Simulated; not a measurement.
# Si2Bi2Te: a trial structure relaxed, part 4 of 4

Aim: relax a trial structure of Si2Bi2Te and see where it ends.

DFT PBE, scalar-relativistic, plane waves, PAW. Earlier steps stand in the parts before.

## (7) Changing settings: ecutwfc 700 eV, pseudopotentials.kind nc

The input, input.yaml:

```yaml
crystal:
  lattice:
    - [5.4020239957, 0.0, 0.0]
    - [-2.7010119978, 4.6782900121, 0.0]
    - [0.0, 0.0, 7.8318914452]
  atoms:
    - { symbol: Si, position: [0.0, 0.0, 0.8458770794] }
    - { symbol: Si, position: [0.0, 0.0, 0.5435200728] }
    - { symbol: Bi, position: [0.3333333333, 0.6666666667, 0.6646780528] }
    - { symbol: Bi, position: [0.6666666667, 0.3333333333, 0.6646780528] }
    - { symbol: Te, position: [0.0, 0.0, 0.1489157125] }
basis:
  ecutwfc: "700 eV"
kpoints:
  mp_grid: { grid: [12, 12, 6] }
hamiltonian:
  xc: pbe
  pseudopotentials: { kind: nc }
scf:
  occupations: { method: gaussian, width: 0.1 }
output:
  forces: true
  eigenvalues: true
  stress: true
```

Started as:

```bash
dft run input.yaml --threads 1 --pin off --max-ram 2560MiB --backend cpu --events-out ev --progress --plain --runs-dir out
```

Standard output, shortened:

```text
Warning: basis.ecutwfc = 700 eV is below the records' recommended 1120 eV, and the density's cutoff is lower with it unless basis.ecutrho_ratio is high enough to keep the records' density cutoff: compare with a run at a higher cutoff
Warning: RAYON_NUM_THREADS=1 ignored (pool sized by the plan → 1); use --threads N
[...]
Pseudopotentials: kind: nc
Pseudopotential: Si, nc, valence charge 4, recommended cutoff 489.804952 eV (normal), Si.nc.paw
Pseudopotential: Bi, nc, valence charge 15, recommended cutoff 897.975746 eV (normal), Bi.nc.paw
[...]
Fermi energy:    4.812892 eV
[...]
--- Forces (eV/Å), atoms counted from 1 ---
  atom   1  Si     0.00000000    -0.00000000     0.02449289
  atom   2  Si     0.00000000    -0.00000000    -0.01245589
  atom   3  Bi    -0.00000000     0.00000000     0.00281479
  atom   4  Bi     0.00000000     0.00000000     0.00281479
  atom   5  Te    -0.00000000     0.00000000    -0.01763385
[...]
--- Stress (GPa, compression-positive) ---
       -0.025649       0.000000       0.000000
       -0.000000      -0.025649      -0.000000
        0.000000      -0.000000      -0.075121
  P = ⅓ Tr σ = -0.0421 GPa (-0.421 kbar)
--- Band table (eV; the first three rows and the last of 76) ---
[...]
```

It took 5.2 min on 1 thread of Intel Xeon at 2.50GHz (Skylake/Cascade Lake), shared host; peak memory 0.84 GiB.

| run | ending | energy change | pressure (GPa) | gap (eV) | force (eV/Å) | cycles | time |
| --- | --- | --- | --- | --- | --- | --- | --- |
| step 6 | converged | - | 0.0 | 0.00 | 0.00 | - | 9.4 min |
| variant | converged | not comparable | 0.0 | 0.00 | 0.02 | 8 | 5.2 min |

A change of potentials puts the total energy on another scale; the largest force goes from 0.00 to 0.02 eV/Å. The cutoff changed too. The cutoff is under what these potentials recommend, as the log warns, so basis error is mixed in.

## (8) Results

What follows sums up all 4 parts. Changes of volume or cell count from the first structure of part 1.

| quantity | value |
| --- | --- |
| symmetry at the end (tolerance 0.05 Å) | space group P6mm (No. 183) |
| conventional cell | a = 5.402 Å, b = 5.402 Å, c = 7.832 Å, α = 90.00°, β = 90.00°, γ = 120.00° |
| volume | 39.59 Å³/atom |
| energy over the elements | +0.65 eV/atom |
| gap on the mesh | none (metal) |

What this shows: The space group P6mm (No. 183) is kept, and the volume per atom grows by 47.0 % from the first guess. With a positive formation energy it can't be a ground state. No finished test with a distortion of lower symmetry is shown, so the end may be a saddle point. Spin-orbit coupling is left out for Bi, Te. 
